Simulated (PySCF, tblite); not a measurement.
**C2H12Ge2N2: geometry, infrared bands and NMR shifts**

Aim: predict the infrared bands and NMR shifts of C2H12Ge2N2 (`C[N]([GeH3])[CH2][GeH2][NH2]`).

Programs: tblite 0.8.0 and PySCF 2.14.0, with density-fitted response routines of our own. Each step states its level of theory. These are calculated values for one molecule in the gas phase, unless marked as measured. Atoms count from 0, in the outputs and in this text.

## (1) Starting geometry

18 atoms, charge 0, multiplicity 1; geometry from: force field or distance geometry start.

Bonds of the start (Å): C0–N1 1.46, N1–Ge2 1.87, N1–C3 1.47, C3–Ge4 1.96, Ge4–N5 1.87, C0–H6 1.10, C0–H7 1.12, C0–H8 1.11, Ge2–H9 1.56, Ge2–H10 1.56, Ge2–H11 1.54, C3–H12 1.12, C3–H13 1.12, Ge4–H14 1.54, Ge4–H15 1.55, N5–H16 1.05, N5–H17 1.04.

## (2) Relaxing the molecule with GFN2-xTB

What the job is given:

```
{"job": {"kind": "relax", "xc": "GFN2-xTB", "basis": "xTB"}, "charge": 0, "multiplicity": 1}
C     -1.315500    -0.536400    -1.000700
N     -0.422900     0.419000    -0.347800
Ge    -1.374100     1.982000     0.024500
C      0.085700    -0.124300     0.923400
Ge     1.524300    -1.414200     0.617400
N      2.783700    -0.654300    -0.534500
H     -0.783300    -1.462400    -1.268900
H     -2.185900    -0.783900    -0.347300
H     -1.694700    -0.100400    -1.949100
H     -2.554800     1.666200     0.994700
H     -1.953800     2.558200    -1.303700
H     -0.447500     3.030300     0.672400
H      0.529500     0.678900     1.558400
H     -0.718100    -0.613700     1.523000
H      2.195200    -1.760400     1.961600
H      0.960200    -2.707200    -0.014900
H      3.074000     0.258400    -0.099600
H      2.289200    -0.429600    -1.420600
```

Run with:

```console
OMP_NUM_THREADS=1 python probes_run.py task.json out
```

One launch serves the whole session: the jobs run in the order shown.

Output:

```text
step      E/eV     max force
  0    -545.97451    1.303
  1    -546.07153    0.595
  2    -546.14328    0.683
  3    -546.16843    0.420
  4    -546.18855    0.387
  5    -546.19966    0.344
  6    -546.21547    0.444
  7    -546.22943    0.358
  8    -546.24320    0.390
  9    -546.25321    0.254
 10    -546.26163    0.235
 11    -546.26916    0.227
 12    -546.27589    0.237
 13    -546.28085    0.177
 14    -546.28475    0.168
 15    -546.28865    0.156
 16    -546.29330    0.220
 17    -546.29870    0.245
 18    -546.30393    0.179
 19    -546.30851    0.195
 20    -546.31283    0.159
 21    -546.31690    0.160
 22    -546.32020    0.122
 23    -546.32260    0.116
 24    -546.32435    0.103
 25    -546.32577    0.086
 26    -546.32698    0.094
 27    -546.32802    0.101
 28    -546.32901    0.096
 29    -546.32994    0.069
 30    -546.33070    0.059
 31    -546.33129    0.062
 32    -546.33185    0.073
 33    -546.33250    0.074
 34    -546.33323    0.077
 35    -546.33395    0.062
 36    -546.33459    0.063
 37    -546.33527    0.073
 38    -546.33606    0.070
 39    -546.33695    0.075
 40    -546.33786    0.078
 41    -546.33864    0.070
 42    -546.33915    0.052
 43    -546.33943    0.036
 44    -546.33961    0.038
 45    -546.33979    0.038
 46    -546.34002    0.040
 47    -546.34030    0.045
 48    -546.34054    0.039
 49    -546.34071    0.027
 50    -546.34084    0.025
 51    -546.34096    0.022
 52    -546.34110    0.031
 53    -546.34125    0.031
 54    -546.34139    0.032
 55    -546.34153    0.029
 56    -546.34167    0.025
 57    -546.34183    0.030
 58    -546.34196    0.025
 59    -546.34205    0.019
 60    -546.34213    0.018
 61    -546.34221    0.027
 62    -546.34231    0.030
 63    -546.34240    0.023
 64    -546.34249    0.020
 65    -546.34259    0.025
 66    -546.34272    0.035
 67    -546.34289    0.042
 68    -546.34303    0.033
 69    -546.34313    0.024
 70    -546.34320    0.017
 71    -546.34327    0.021
 72    -546.34334    0.024
 73    -546.34341    0.021
 74    -546.34347    0.021
 75    -546.34354    0.019
 76    -546.34364    0.027
 77    -546.34377    0.031
 78    -546.34388    0.020
 79    -546.34395    0.019
 80    -546.34401    0.022
 81    -546.34409    0.028
 82    -546.34423    0.039
 83    -546.34441    0.034
 84    -546.34455    0.026
 85    -546.34464    0.023
 86    -546.34471    0.031
 87    -546.34483    0.042
 88    -546.34497    0.041
 89    -546.34510    0.024
 90    -546.34517    0.019
 91    -546.34523    0.022
 92    -546.34530    0.033
 93    -546.34539    0.037
 94    -546.34547    0.025
 95    -546.34551    0.015
 96    -546.34553    0.012
 97    -546.34555    0.014
 98    -546.34558    0.017
 99    -546.34562    0.015
100    -546.34565    0.014
101    -546.34568    0.017
102    -546.34572    0.019
103    -546.34579    0.030
104    -546.34587    0.028
105    -546.34593    0.018
106    -546.34595    0.011
107    -546.34597    0.012
108    -546.34599    0.013
109    -546.34601    0.015
110    -546.34604    0.012
111    -546.34606    0.010
112    -546.34607    0.009
```

Relaxation path: (not every step is listed)

```tsv
step	energy from step 0 (eV)	largest force (eV/Å)
0	0.0000	1.3025
1	-0.0970	0.5947
2	-0.1688	0.6828
3	-0.1939	0.4196
4	-0.2140	0.3875
5	-0.2251	0.3438
6	-0.2410	0.4443
7	-0.2549	0.3580
8	-0.2687	0.3897
17	-0.3242	0.2453
26	-0.3525	0.0937
35	-0.3594	0.0617
44	-0.3651	0.0379
53	-0.3667	0.0314
62	-0.3678	0.0298
71	-0.3688	0.0209
80	-0.3695	0.0217
89	-0.3706	0.0240
98	-0.3711	0.0172
107	-0.3715	0.0118
108	-0.3715	0.0135
109	-0.3715	0.0146
110	-0.3715	0.0117
111	-0.3715	0.0097
112	-0.3716	0.0088
```

Close pairs (by a distance rule), those that changed most:

```tsv
bond	before (Å)	after (Å)	change (Å)
Ge2–H10	1.560	1.495	-0.064
C3–Ge4	1.956	2.010	+0.054
Ge4–N5	1.868	1.817	-0.051
Ge2–H9	1.560	1.512	-0.048
Ge2–H11	1.542	1.495	-0.046
N1–Ge2	1.867	1.825	-0.042
N5–H16	1.052	1.011	-0.041
Ge4–H15	1.546	1.507	-0.039
```

The next job starts from the end point, and lists it.

## (3) Infrared spectrum with GFN2-xTB

What the job is given:

```
{"job": {"kind": "ir", "xc": "GFN2-xTB", "basis": "xTB"}, "charge": 0, "multiplicity": 1}
C     -1.249489    -0.547269    -0.996059
N     -0.639219     0.421047    -0.114104
Ge    -1.417062     2.063303     0.058537
C     -0.071881    -0.197004     1.065960
Ge     1.502116    -1.368618     0.629978
N      2.595591    -0.694570    -0.655449
H     -0.490565    -1.259427    -1.340255
H     -2.049307    -1.119200    -0.508047
H     -1.665305    -0.033198    -1.863317
H     -2.710064     2.128806     0.840160
H     -1.668138     2.531702    -1.339259
H     -0.398505     2.905474     0.758359
H      0.288070     0.593868     1.729374
H     -0.820876    -0.772337     1.625675
H      2.379356    -1.562303     1.837361
H      1.120817    -2.743878     0.145780
H      3.150743     0.099908    -0.366758
H      2.134959    -0.439987    -1.519591
```

Output:

```text
mode    cm-1     km/mol
  1      42.1      1.38
  2      59.2      1.02
  3     101.6     21.85
  4     115.5      1.46
  5     144.6     19.04
  6     167.3      6.55
  7     190.6      0.67
  8     236.1      4.06
  9     289.6      0.30
 10     319.5     17.39
 11     408.4     34.92
 12     504.1     85.08
 13     544.8     75.63
 14     557.0     27.19
 15     575.0    267.49
 16     583.5     89.04
 17     603.4     34.95
 18     651.2     71.09
 19     720.4    468.00
 20     767.6    271.30
 21     794.5     72.79
 22     809.9    242.03
 23     825.7     56.40
 24     843.0    207.06
 25     846.7    129.44
 26     978.5     30.80
 27    1101.7      1.99
 28    1108.5      8.05
 29    1181.6     37.69
 30    1236.0     21.29
 31    1265.2     28.47
 32    1417.4      0.57
 33    1451.7      0.48
 34    1470.5      4.50
 35    1496.1     12.67
 36    1504.6     18.85
 37    1882.9    334.92
 38    1925.6    313.61
 39    1987.1    507.04
 40    2008.3    349.17
 41    2069.6    481.72
 42    2844.5     70.56
 43    2873.2     72.02
 44    2915.7     61.59
 45    2930.9     52.00
 46    2985.8     33.03
 47    3409.7      3.19
 48    3431.1      2.07
```

The strongest bands and the atoms that carry them (share of the mass-weighted mode):

```tsv
cm⁻¹	km/mol	atoms
575	267.5	N5 31 %, H16 16 %, N1 14 %
720	468.0	H14 28 %, H15 25 %, N5 13 %, H16 12 %
768	271.3	H11 41 %, H10 40 %, H9 10 %
1883	334.9	H9 91 %
1926	313.6	H15 65 %, H14 34 %
1987	507.0	H14 65 %, H15 34 %
2008	349.2	H10 47 %, H11 45 %
2070	481.7	H11 50 %, H10 48 %
```

## (4) Shielding tensors: PBE0/pcSseg-1

Settings changed since step 3:

```diff
@@ -1,2 +1,2 @@
-{"job": {"kind": "ir", "xc": "GFN2-xTB", "basis": "xTB"}, "charge": 0, "multiplicity": 1}
+{"job": {"kind": "nmr", "xc": "PBE0", "basis": "pcSseg-1"}, "charge": 0, "multiplicity": 1}
 C     -1.249489    -0.547269    -0.996059
```

Method: GIAO PBE0/pcSseg-1 NMR shielding, non-relativistic, gas phase.

Output:

```text
coarse grid: 65096 points
cycle   1  E = -4345.5824962442  dE = -9.269e-01  |g| = 1.262e+00  |ddm| = 3.884e+00
cycle   2  E = -4345.4893755293  dE =  9.312e-02  |g| = 1.366e+00  |ddm| = 1.393e+00
cycle   3  E = -4345.6989325283  dE = -2.096e-01  |g| = 2.094e-01  |ddm| = 9.797e-01
cycle   4  E = -4345.7070061406  dE = -8.074e-03  |g| = 8.125e-02  |ddm| = 2.162e-01
cycle   5  E = -4345.7081150237  dE = -1.109e-03  |g| = 1.189e-02  |ddm| = 7.223e-02
cycle   6  E = -4345.7081407714  dE = -2.575e-05  |g| = 4.808e-03  |ddm| = 1.288e-02
cycle   7  E = -4345.7081451635  dE = -4.392e-06  |g| = 8.643e-04  |ddm| = 4.485e-03
final grid: 134944 points
cycle   8  E = -4345.7081575795  dE =  4.142e-08  |g| = 1.169e-03  |ddm| = 2.979e-03
cycle   9  E = -4345.7081571255  dE =  4.540e-07  |g| = 1.837e-03  |ddm| = 2.799e-03
cycle  10  E = -4345.7081578941  dE = -7.687e-07  |g| = 1.273e-04  |ddm| = 1.740e-03
cycle  11  E = -4345.7081578975  dE = -3.328e-09  |g| = 2.981e-05  |ddm| = 1.260e-04
cycle  12  E = -4345.7081578976  dE = -1.519e-10  |g| = 4.692e-06  |ddm| = 2.191e-05
converged SCF energy = -4345.7081578976

GIAO shielding tensors (ppm)
atom      isotropic    diamagn.    paramagn.     s11        s22        s33       span
  0 C      142.510     246.949    -104.439    117.982    127.629    181.919     63.937
  1 N      253.439     328.422     -74.983    213.242    267.359    279.716     66.474
  2 Ge    1438.896    2757.257   -1318.362   1316.076   1325.636   1674.976    358.900
  3 C      136.989     250.295    -113.306    108.178    127.910    174.879     66.701
  4 Ge    1424.097    2754.755   -1330.658   1255.358   1415.757   1601.175    345.817
  5 N      274.186     321.268     -47.082    243.739    265.288    313.532     69.793
  6 H       28.844      32.117      -3.273     23.288     29.149     34.094     10.806
  7 H       29.286      30.494      -1.208     24.750     26.882     36.226     11.476
  8 H       28.915      31.301      -2.386     23.767     27.155     35.823     12.057
  9 H       27.070      29.192      -2.122     20.459     22.122     38.629     18.170
 10 H       27.482      30.229      -2.747     20.531     23.172     38.742     18.211
 11 H       27.567      30.534      -2.966     20.345     24.031     38.326     17.981
 12 H       28.907      33.038      -4.131     22.329     30.335     34.057     11.728
 13 H       29.262      31.645      -2.383     23.329     29.804     34.652     11.323
 14 H       27.472      28.562      -1.090     20.850     22.389     39.177     18.327
 15 H       26.919      28.909      -1.990     20.467     22.096     38.196     17.728
 16 H       32.106      32.298      -0.192     24.405     26.710     45.203     20.798
 17 H       31.667      34.129      -2.462     22.821     28.820     43.359     20.538
```

Run time: 75 s. Hardware: 1 thread of Arm Neoverse N1, shared host; peak memory 0.9 GiB.

Shifts follow as δ = σ(reference) − σ, with reference shieldings (ppm) from runs at the same level and on the same kind of geometry: ¹H TMS 31.72, ¹³C TMS 186.9, ¹⁵N NH3 267.7, ⁷³Ge GeMe4 1331. The references are single molecules in the gas phase, so shifts against H2O, NH3, PH3, H3PO4 or CFCl3 are not on the usual liquid scales and can be off by tens of ppm. Atoms listed in one row are averaged.

```tsv
atoms	environment	σ (ppm)	δ (ppm)
C3	sp3 CH2 bonded to Ge and N	137.0	49.9
C0	methyl carbon bonded to N	142.5	44.4
H14, H15	hydrogen on a germanium bonded to C, N	27.20	4.52
H9, H10, H11	hydrogen on a germanium bonded to N	27.37	4.34
H6, H7, H8	hydrogen on a methyl carbon bonded to N	29.02	2.70
H12, H13	hydrogen on an sp3 CH2 bonded to Ge and N	29.08	2.63
H16, H17	hydrogen on a nitrogen bonded to Ge	31.89	-0.17
N1	nitrogen bonded to 2 C, Ge	253.4	14.3
N5	nitrogen bonded to Ge, 2 H	274.2	-6.5
Ge4	germanium bonded to C, N, 2 H	1424	-93
Ge2	germanium bonded to N, 3 H	1439	-108
```

Charges from the same density, by scheme (e):

```tsv
atoms	Mulliken	IAO	Hirshfeld	ESP fit
C0	-0.06	-0.29	-0.08	-0.58
N1	-0.84	-0.47	-0.18	-0.07
Ge2	0.45	0.61	0.34	0.33
C3	-0.27	-0.40	-0.11	-0.69
Ge4	0.56	0.74	0.37	0.64
N5	-0.66	-0.80	-0.33	-0.98
```

Mayer bond orders: C0–N1 0.96, N1–Ge2 0.86, N1–C3 0.93, C3–Ge4 0.85, Ge4–N5 0.99.

## (5) What came out

| quantity | value |
| --- | --- |
| strongest single infrared mode (GFN2-xTB) | 1987 cm⁻¹, 507 km/mol |
| zero-point energy (GFN2-xTB) | 81.7 kcal/mol |
| ¹³C shifts against TMS (PBE0/pcSseg-1) | 49.9, 44.4 ppm |
| ¹H shifts against TMS (PBE0/pcSseg-1, means over atoms taken as alike) | 4.52, 4.34, 2.70, 2.63, -0.17 ppm |
| ¹⁵N shifts against NH3 (PBE0/pcSseg-1) | 14.3, -6.5 ppm |
| ⁷³Ge shifts against GeMe4 (PBE0/pcSseg-1) | -93, -108 ppm |

What this shows: Relaxing lowered the energy by 0.372 eV in 112 steps; the close pair that moved most is Ge2–H10, from 1.560 to 1.495 Å. All 48 modes are real, so the xTB geometry is a minimum. The strongest single mode, at 1987 cm⁻¹, moves mainly H14 and H15. Unscaled tight-binding wavenumbers are off by several per cent, some by more. Its intensities can rank the bands wrongly. The most deshielded carbon is C3 (sp3 CH2 bonded to Ge and N), at 49.9 ppm: pulled downfield by the heteroatom. Spin-orbit coupling is left out, which matters for shieldings and couplings at and beside the heavy atoms.
